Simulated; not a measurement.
# Hf3TiO8: the cell at several levels of theory

Aim: relax Hf3TiO8 in the rutile host structure with PBE, r2SCAN and PBEsol and see how far the functionals disagree on the cell. This is a trial cell built on a prototype, not taken from a measured structure, and it needn't be the compound's ground state.

Code: an electronic-structure code. PAW datasets, plane waves, zero pressure. No spin polarisation and no zero-point or thermal motion; the cell was built from a prototype and may be hypothetical.

**1. The structure to begin with**

This is the cell as the run starts from it, not yet at rest; its lengths are not the crystal's.

It is orthorhombic, Cmmm (No. 65); conventional cell a = 7.331 Å, b = 7.331 Å, c = 6.979 Å, 15.63 Å³ an atom. Near Ti stand 6 O at 2.24–2.25 Å; near Hf stand 6 O at 2.24–2.25 Å; near O stand 1 Ti at 2.24 Å and 2 Hf at 2.25 Å; near O stand 2 Hf at 2.24–2.25 Å and 1 Ti at 2.25 Å.

Structure file:

```
Ti Hf O
1.0
     3.66557   -3.66557    0.00000
     3.66557    3.66557    0.00000
     0.00000    0.00000    6.97923
Ti Hf O
1 3 8
Direct
  0.50000 0.50000 0.00000
  0.00000 0.00000 0.75000
  0.50000 0.50000 0.50000
  0.00000 0.00000 0.25000
  0.19403 0.19403 0.00000
  0.80597 0.80597 0.00000
  0.69403 0.30597 0.75000
  0.30597 0.69403 0.75000
  0.19403 0.19403 0.50000
  0.80597 0.80597 0.50000
  0.69403 0.30597 0.25000
  0.30597 0.69403 0.25000
```

**2. PBE: cell and atoms**

File input.yaml:

```yaml
crystal:
  lattice:
    - [3.6655747, -3.6655747, 0.0]
    - [3.6655747, 3.6655747, 0.0]
    - [0.0, 0.0, 6.97922791]
  atoms:
    - { symbol: Ti, position: [0.5, 0.5, 0.0] }
    - { symbol: Hf, position: [0.0, 0.0, 0.75] }
    - { symbol: O, position: [0.1940277, 0.1940277, 0.0] }
    - { symbol: O, position: [0.8059723, 0.8059723, 0.0] }
    - { symbol: O, position: [0.6940277, 0.3059723, 0.75] }
    - { symbol: O, position: [0.3059723, 0.6940277, 0.75] }
    - { symbol: Hf, position: [0.5, 0.5, 0.5] }
    - { symbol: Hf, position: [0.0, 0.0, 0.25] }
    - { symbol: O, position: [0.1940277, 0.1940277, 0.5] }
    - { symbol: O, position: [0.8059723, 0.8059723, 0.5] }
    - { symbol: O, position: [0.6940277, 0.3059723, 0.25] }
    - { symbol: O, position: [0.3059723, 0.6940277, 0.25] }
kpoints:
  mp_grid: { grid: [4, 4, 4] }
hamiltonian:
  xc: pbe
scf:
  occupations: { method: fermi_dirac, width: 0.02 }
relax:
  f_tol: 0.005
  cell: {}
output:
  write_density: true
  write_potential: true
  elf: true
  volumetric_format: npy
```

Output:

```text
Engine: dft, x86_64-unknown-linux-gnu
Pseudopotentials: kind: paw
Pseudopotential: Ti, paw, valence charge 12, recommended cutoff 420 eV (normal), Ti.paw
Pseudopotential: Hf, paw, valence charge 26, recommended cutoff 420 eV (normal), Hf.paw
Pseudopotential: O, paw, valence charge 6, recommended cutoff 420 eV (normal), O.paw
Functional definition: PBE
  parameter kappa = 0.804
  parameter beta = 0.06672455060314922
  exchange = pbe_x(kappa = kappa, mu = beta*pi^2/3)
  correlation = pbe_c(beta = beta)
Crystal: 12 atoms, lattice volume = 187.552 Å³
Basis set: ecut = 420 eV, 3679 PW (Γ), exchange–correlation on 72×72×96 points (8 copies of the dense FFT grid, shifted against one another)
Bands: 83, of which v1, the nominal top of the filled ones, is band 69 counted from 1 (68 counted from 0)
Symmetry: 8 space group operations
Space group: Cmmm (ITA 65), of the structure as read, at distance tolerance 5.7e-5 Å
k-points: 21 of 64
Non-local potential: Ti, projectors of the file, l = 0: 3, l = 1: 2, l = 2: 3, l = 3: 1
Non-local potential: Hf, projectors of the file, l = 0: 3, l = 1: 2, l = 2: 2, l = 3: 3
Non-local potential: O, projectors of the file, l = 0: 2, l = 1: 2, l = 2: 1
PAW form: soft (Blöchl's): semilocal exchange-correlation on the pseudo side does not see the compensation charge
PAW one-centre angular grid: Ti, 590 points (default); XC on 64 Gauss nodes
PAW one-centre angular grid: Hf, 590 points (default); XC on 64 Gauss nodes
PAW one-centre angular grid: O, 110 points (default); XC on 64 Gauss nodes
Initial density: superposition of atomic densities (neutral atoms: chi_scale 0, normalization atom), corrected by the library's trained network
Initial wavefunctions: pseudopotential atomic-orbital guess
Functional: x = pbe(κ = 0.804, μ = 0.2195149727645171), c = pbe(β = 0.06672455060314922)
SCF iter   1: F=—  HF=-54218.241316 eV  |F-HF|=—  |Δ(HF+E_count)|=         —  Δρ=4.91e-3  dr2=5.53e-2  ethr=1.77e-3  ⟨swp⟩=4.2  Hψ=5277  notcnv=0  defer=2
preconditioner: auto → Resta (q_TF=auto, 2.592 Å⁻¹)  ε∞=5.1  [insulator: Δε(μ)=1.351 eV  Ē_g=14.916 eV  σ=0.020 eV  W_gap=1.00  n_scr=56 (ndim 8)  ℏωp=30.2 eV  f_vac=0.125  D(μ)=0.00/eV (n_scr^D=0)  ε∞_Penn≈5.1]
SCF iter   2: F=—  HF=-54218.245958 eV  |F-HF|=—  |Δ(HF+E_count)|=   4.64e-3  Δρ=4.90e-3  dr2=5.80e-2  ethr=4.00e-5  ⟨swp⟩=3.0  Hψ=3609  notcnv=0  defer=189
SCF iter   3: F=—  HF=-54218.240688 eV  |F-HF|=—  |Δ(HF+E_count)|=   5.27e-3  Δρ=1.56e-3  dr2=3.89e-3  ethr=4.00e-5  ⟨swp⟩=2.3  Hψ=2133  notcnv=0  defer=189
SCF iter   4: F=—  HF=-54218.240988 eV  |F-HF|=—  |Δ(HF+E_count)|=   2.99e-4  Δρ=8.75e-4  dr2=1.71e-3  ethr=2.82e-6  ⟨swp⟩=2.0  Hψ=2983  notcnv=0  defer=189
SCF iter   5: F=—  HF=-54218.240961 eV  |F-HF|=—  |Δ(HF+E_count)|=   2.64e-5  Δρ=1.89e-4  dr2=7.03e-5  ethr=1.24e-6  ⟨swp⟩=2.0  Hψ=2058  notcnv=0  defer=189
SCF iter   6: F=—  HF=-54218.240593 eV  |F-HF|=—  |Δ(HF+E_count)|=   3.68e-4  Δρ=1.25e-4  dr2=3.24e-5  ethr=5.09e-8  ⟨swp⟩=2.0  Hψ=3042  notcnv=0  defer=189
SCF iter   7: F=—  HF=-54218.240591 eV  |F-HF|=—  |Δ(HF+E_count)|=   1.31e-6  Δρ=4.05e-5  dr2=3.95e-6  ethr=2.35e-8  ⟨swp⟩=2.0  Hψ=2662  notcnv=0  defer=189
SCF iter   8: F=—  HF=-54218.240593 eV  |F-HF|=—  |Δ(HF+E_count)|=   1.18e-6  Δρ=1.51e-5  dr2=4.70e-7  ethr=2.86e-9  ⟨swp⟩=2.0  Hψ=2081  notcnv=0  defer=189
SCF iter   9: F=—  HF=-54218.240593 eV  |F-HF|=—  |Δ(HF+E_count)|=   3.51e-7  Δρ=8.24e-6  dr2=1.10e-7  ethr=7.25e-11  ⟨swp⟩=10.2  Hψ=15817  notcnv=0
SCF iter  10: F=-54218.240593 eV  HF=-54218.240593 eV  |F-HF|=6.19e-9  |Δ(HF+E_count)|=   4.58e-8  Δρ=2.19e-6  dr2=1.28e-8  ethr=7.25e-11  ⟨swp⟩=9.7  Hψ=14692  notcnv=0
SCF 1 converged in 10 iterations: F = -54218.240593 eV  dr2 = 1.28e-8
  Residual-converged pass: ⟨swp⟩=1.1  Hψ=1868  notcnv=0  max |occ|·‖R‖ = 7.0e-9 eV (tolerance 1.0e-8 eV)  dr2=1.28e-8  dr2_onsite=3.70e-9  max |Δocc| = 1.9e-24
relax step   1: F+E_penalty+E_count = -54218.24059292 eV  Δ(F+E_penalty+E_count) = +0.000e0 eV  max|allowed force component| = 7.166e-1 eV/Å  Δτ_max = 0.0000 Å  P = -30.374 GPa  Ω = 187.552 Å³  (10 SCF iters, dr2 threshold 1.00e-7 eV, accepted)
[... from here on, the SCF cycles and remarks between the steps are left out ...]
relax step   2: F+E_penalty+E_count = -54221.87043917 eV  Δ(F+E_penalty+E_count) = -3.630e0 eV  max|allowed force component| = 6.745e-1 eV/Å  Δτ_max = 0.0185 Å  P = -18.493 GPa  Ω = 166.084 Å³  energy of the carried Pulay correction = +7.951e-2 eV  (11 SCF iters, dr2 threshold 1.20e-6 eV, accepted)
relax step   3: F+E_penalty+E_count = -54223.25158883 eV  Δ(F+E_penalty+E_count) = -1.381e0 eV  max|allowed force component| = 5.042e-1 eV/Å  Δτ_max = 0.0779 Å  P = +2.230 GPa  Ω = 146.980 Å³  energy of the carried Pulay correction = +1.589e-1 eV  (10 SCF iters, dr2 threshold 1.20e-6 eV, accepted)
relax step   4: F+E_penalty+E_count = -54223.28023253 eV  Δ(F+E_penalty+E_count) = -2.864e-2 eV  max|allowed force component| = 1.445e-1 eV/Å  Δτ_max = 0.0198 Å  P = -0.533 GPa  Ω = 148.447 Å³  energy of the carried Pulay correction = +1.525e-1 eV  (7 SCF iters, dr2 threshold 1.20e-6 eV, accepted)
relax step   5: F+E_penalty+E_count = -54223.28453070 eV  Δ(F+E_penalty+E_count) = -4.298e-3 eV  max|allowed force component| = 4.227e-2 eV/Å  Δτ_max = 0.0069 Å  P = -0.139 GPa  Ω = 148.081 Å³  energy of the carried Pulay correction = +1.541e-1 eV  (5 SCF iters, dr2 threshold 1.20e-6 eV, accepted)
relax step   6: F+E_penalty+E_count = -54223.28520012 eV  Δ(F+E_penalty+E_count) = -6.694e-4 eV  max|allowed force component| = 1.660e-2 eV/Å  Δτ_max = 0.0014 Å  P = +0.038 GPa  Ω = 147.947 Å³  energy of the carried Pulay correction = +1.547e-1 eV  (6 SCF iters, dr2 threshold 1.12e-7 eV, accepted)
relax step   7: F+E_penalty+E_count = -54223.28512829 eV  Δ(F+E_penalty+E_count) = +7.184e-5 eV  max|allowed force component| = 1.087e-3 eV/Å  Δτ_max = 0.0008 Å  P = +0.001 GPa  Ω = 147.969 Å³  energy of the carried Pulay correction = +1.546e-1 eV  (6 SCF iters, dr2 threshold 1.72e-8 eV, accepted)
relax step   8: F+E_penalty+E_count = -54223.23635934 eV  Δ(F+E_penalty+E_count) = +4.877e-2 eV  max|allowed force component| = 4.217e-4 eV/Å  Δτ_max = 0.0000 Å  P = -0.689 GPa  Ω = 147.969 Å³  stress off target by 6.94e-1 GPa  SCF on the basis re-selected at this cell (its energy is not comparable with the rows above)  (9 SCF iters)
relax step   9: F+E_penalty+E_count = -54223.23965505 eV  Δ(F+E_penalty+E_count) = -3.296e-3 eV  max|allowed force component| = 6.415e-3 eV/Å  Δτ_max = 0.0011 Å  P = +0.036 GPa  Ω = 147.451 Å³  energy of the carried Pulay correction = +2.240e-3 eV  (5 SCF iters, dr2 threshold 1.20e-6 eV, accepted)
relax step  10: F+E_penalty+E_count = -54223.23954760 eV  Δ(F+E_penalty+E_count) = +1.074e-4 eV  max|allowed force component| = 1.810e-4 eV/Å  Δτ_max = 0.0001 Å  P = +0.002 GPa  Ω = 147.477 Å³  energy of the carried Pulay correction = +2.127e-3 eV  (6 SCF iters, dr2 threshold 7.20e-9 eV, accepted)
relax step  11: F+E_penalty+E_count = -54223.23683303 eV  Δ(F+E_penalty+E_count) = +2.715e-3 eV  max|allowed force component| = 2.496e-4 eV/Å  Δτ_max = 0.0000 Å  P = -0.020 GPa  Ω = 147.477 Å³  stress off target by 2.30e-2 GPa  SCF on the basis re-selected at this cell (its energy is not comparable with the rows above)  (6 SCF iters)
basis re-selected at this cell: Δ(F+E_penalty+E_count) = +2.715e-3 eV, ΔP = -0.021 GPa vs the last step (what re-selecting the basis moved, of the pressure what is left beyond the Pulay correction that the steps carried, after the strain that the cell walked since its last selection, with what the two solves' SCF thresholds leave and, on support functions, any second-order correction that the steps lacked; it is no measure of the basis error at this ecutwfc). This SCF's stress stands 2.30e-2 GPa from its target on what of the cell is left free (relax.cell.stress_tol is 5.00e-2 GPa) and its largest allowed force component is 2.50e-4 eV/Å (relax.f_tol is 5.00e-3 eV/Å): within both
SCF converged after 6 iterations
Free energy (F): -54223.236833 eV
Harris-Foulkes:  -54223.236833 eV  (|F-HF|=7.28e-12)
Internal energy: -54223.236833 eV  (E = F + TS)
E sigma→0 (E₀):  -54223.236833 eV
Fermi energy:    12.650552 eV
--- Per-component energies (eV) ---
  E_band       = -457.376869
  E_kinetic    = 2931.025354
  E_local      = -21713.392263  (includes V_loc(G=0)·N_el)
  E_nonlocal   = -3342.655684
  E_hartree    = 9759.085758
  E_xc         = -1587.011110
  E_vxc        = -1672.419930  (∫ρ·V_xc dr)
  E_paw        = -23091.236173  (= ΣΔE_a)
  E_vpaw       = 3821.875300  (= ΣTr[D̂ρ^β])
  E_aug_tail   = 0.020027  (compensation charges beyond the density's cutoff)
  E_ewald      = -17179.072743
  E_smearing   = -0.000000  (= −TS)
  E_closure    = -0.000000  (closes the sum)
  Σ components = -54223.236833   (vs F -54223.236833, Δ=0.00e0)
--- Forces (eV/Å), atoms counted from 1 ---
  atom   1  Ti    -0.00000000     0.00000000     0.00000000
  atom   2  Hf    -0.00000000     0.00000000    -0.00018755
  atom   3  O     -0.00002000    -0.00000000     0.00000000
  atom   4  O      0.00002000     0.00000000    -0.00000000
  atom   5  O      0.00000000    -0.00022840    -0.00021380
  atom   6  O     -0.00000000     0.00022840    -0.00021380
  atom   7  Hf     0.00000000     0.00000000     0.00000000
  atom   8  Hf     0.00000000    -0.00000000     0.00018755
  atom   9  O      0.00024960    -0.00000000     0.00000000
  atom  10  O     -0.00024960     0.00000000    -0.00000000
  atom  11  O      0.00000000    -0.00022840     0.00021380
  atom  12  O     -0.00000000     0.00022840     0.00021380
  max |Σ_I F_I| component: 5.42e-20 eV/Å
--- Stress (GPa, compression-positive) ---
       -0.021440      -0.000000      -0.000000
       -0.000000      -0.022962      -0.000000
       -0.000000      -0.000000      -0.014329
  P = ⅓ Tr σ = -0.0196 GPa (-0.196 kbar)
--- Band table (eV; the first three rows and the last of 21) ---
  k-point 0: bands = ["-49.2433", "-49.1590", "-49.1349", "-45.4959", "-21.7701", "-21.6986", "-21.6748", "-18.3540", "-18.1127", "-18.0966", "-18.0204", "-17.9161", "-17.8775", "-17.8746", "-17.8490", "-17.6881", "-6.3187", "-5.5034", "-5.2578", "-5.0139", "-4.9925", "-4.8472", "-4.5505", "-4.5172", "0.8852", "0.8861", "0.9022", "0.9154", "0.9182", "0.9292", "0.9351", "0.9816", "0.9933", "0.9935", "1.0013", "1.0042", "1.0047", "1.0092", "1.0149", "1.0275", "1.0395", "1.0418", "1.0527", "1.0558", "1.0886", "5.8857", "6.4056", "7.0673", "7.2836", "7.4416", "7.8382", "7.8636", "7.9502", "8.1234", "8.1930", "8.2150", "8.8680", "9.2327", "9.3520", "9.4057", "9.4215", "9.5241", "9.7313", "10.1059", "10.4670", "10.6916", "10.9382", "10.9977", "11.3953", "13.9303", "14.2829", "14.3999", "14.9661", "15.8691", "16.2922", "16.6308", "16.8315", "16.9168", "17.1416", "17.1521", "17.7024", "17.8982", "17.9306"]
[... 3 lines left out ...]
--- Relaxed structure (9 steps of the walk, 9 accepted, 2 SCFs on fresh bases) ---
  F+E_penalty+E_count = -54223.23683303 eV   max|allowed force component| = 2.496e-4 eV/Å   (the final SCF, on the basis selected at the relaxed cell)
  cell:  # Å, volume = 147.4767 Å³
    - [3.404814289554716, -3.4106174966486944, 0.0]
    - [3.404814289554716, 3.4106174966486944, 0.0]
    - [0.0, 0.0, 6.349902198699402]
  atoms:
    - { symbol: Ti, position: [0.49999999999999994, 0.49999999999999994, 2.192658287000645e-20] }
    - { symbol: Hf, position: [7.764214170221239e-20, 1.9348914678170398e-19, 0.7545870025471085] }
    - { symbol: O, position: [0.20421740260482155, 0.20421740260482155, 2.192658287000645e-20] }
    - { symbol: O, position: [0.7957825973951785, 0.7957825973951785, 2.192658287000645e-20] }
    - { symbol: O, position: [0.6905560409562835, 0.30944395904371647, 0.7619077610678965] }
    - { symbol: O, position: [0.30944395904371647, 0.6905560409562835, 0.7619077610678965] }
    - { symbol: Hf, position: [0.49999999999999994, 0.49999999999999994, 0.5] }
    - { symbol: Hf, position: [7.764214170221241e-20, 1.9348914678170398e-19, 0.2454129974528914] }
    - { symbol: O, position: [0.19454743148654394, 0.19454743148654394, 0.5] }
    - { symbol: O, position: [0.8054525685134561, 0.8054525685134561, 0.5] }
    - { symbol: O, position: [0.6905560409562835, 0.30944395904371647, 0.23809223893210368] }
    - { symbol: O, position: [0.30944395904371647, 0.6905560409562835, 0.23809223893210368] }
```

Wall time 46 s (1 × NVIDIA H100 80GB HBM3 with 2 threads of AMD EPYC 7R13 (Zen 3), shared host); peak host memory 1.2 GiB.

The path of the relaxation:

```csv
step,energy change (meV/atom),largest force (eV/Å),pressure (GPa),volume (Å³/atom)
1,0.0,0.7166,-30.37,15.629
2,-302.5,0.6745,-18.49,13.840
3,-417.6,0.5042,2.23,12.248
4,-420.0,0.1445,-0.53,12.371
5,-420.3,0.0423,-0.14,12.340
6,-420.4,0.0166,0.04,12.329
7,-420.4,0.0011,0.00,12.331
8,-416.3,0.0004,-0.69,12.331
9,-416.6,0.0064,0.04,12.288
10,-416.6,0.0002,0.00,12.290
11,-416.4,0.0003,-0.02,12.290
```

Steps 8, 11 solve the same cell on a plane-wave basis chosen anew, so the energy can jump there without a move.

The table lists every geometry solved, with passes on a fresh basis, whose energies don't compare exactly with the rows above.

|  | before | after | change |
| --- | --- | --- | --- |
| a (Å) | 7.331 | 6.810 | -7.11 % |
| b (Å) | 7.331 | 6.821 | -6.96 % |
| c (Å) | 6.979 | 6.350 | -9.02 % |
| volume (Å³/atom) | 15.629 | 12.290 | -21.37 % |
| shortest distance (Å) | 2.243 | 1.994 | -11.11 % |
| space group | Cmmm | Cmmm | same |

Axes a, b and c in the maps are those of this run's conventional cell (a, b, c = 6.810, 6.821, 6.350 Å).

Density in a lattice plane of the grid's cell (edges 6.81 and 6.35 Å, at 0.000 of the third edge), which holds Ti and Hf and O.

Values in e/Å³, 12 rows by 12 columns:
```
 0.64  0.64  2.27  1.90  0.39  1.25  4.72  1.25  0.39  1.90  2.27  0.64
12.56  3.41  0.41  0.23  0.11  0.16  0.31  0.16  0.11  0.23  0.41  3.41
35.38  9.18  0.32  0.07  0.06  0.14  0.22  0.14  0.06  0.07  0.32  9.18
 9.81  2.74  0.40  0.22  0.11  0.23  0.54  0.23  0.11  0.22  0.40  2.74
 0.47  0.69  2.50  1.65  0.39  2.94 11.10  2.94  0.39  1.65  2.50  0.69
 0.22  1.05  6.76  4.82  0.81  9.27 35.38  9.27  0.81  4.82  6.76  1.05
 0.47  0.69  2.50  1.65  0.39  2.94 11.10  2.94  0.39  1.65  2.50  0.69
 9.81  2.74  0.40  0.22  0.11  0.23  0.54  0.23  0.11  0.22  0.40  2.74
35.38  9.18  0.32  0.07  0.06  0.14  0.22  0.14  0.06  0.07  0.32  9.18
12.56  3.41  0.41  0.23  0.11  0.16  0.31  0.16  0.11  0.23  0.41  3.41
 0.64  0.64  2.27  1.90  0.39  1.25  4.72  1.25  0.39  1.90  2.27  0.64
 0.20  0.81  6.11  5.51  0.79  4.15 10.03  4.15  0.79  5.51  6.11  0.81
```
Columns run along the first of these edges and rows up along the second, over one cell in 12 and 12 even steps from the bottom left corner. Atoms in the plane (fractional): Ti at (0.50, 0.00), Hf at (0.00, 0.75), O at (0.20, 0.00), O at (0.80, 0.00), Hf at (0.50, 0.50), Hf at (0.00, 0.25), O at (0.19, 0.50), O at (0.81, 0.50).

ELF in the same plane.

Ten even steps from '0' (0.01) to '9' (0.84):
```
015987995266466259978951
542489973014541037998424
996225520000000002552269
999510000001110000001599
999510000000000000001599
986235420001110002453268
332589862146764126898523
027988983389998338988972
148843893599899539834884
027988983389998338988972
332589862146764126898523
986235420001110002453268
999510000000000000001599
999510000001110000001599
996225520000000002552269
542489973014541037998424
015987995266466259978951
138952795373037359725983
```
Columns run along the first of these edges and rows up along the second, over one cell in 24 and 18 even steps from the bottom left corner. Atoms in the plane (fractional): Ti at (0.50, 0.00), Hf at (0.00, 0.75), O at (0.20, 0.00), O at (0.80, 0.00), Hf at (0.50, 0.50), Hf at (0.00, 0.25), O at (0.19, 0.50), O at (0.81, 0.50).

Both are smooth fields of the valence electrons: close to the nuclei they are not physical.

Outside the cores ELF peaks at 0.84 in the shell around O, 0.6 Å from O.

(Part 1 of 3 ends here.)
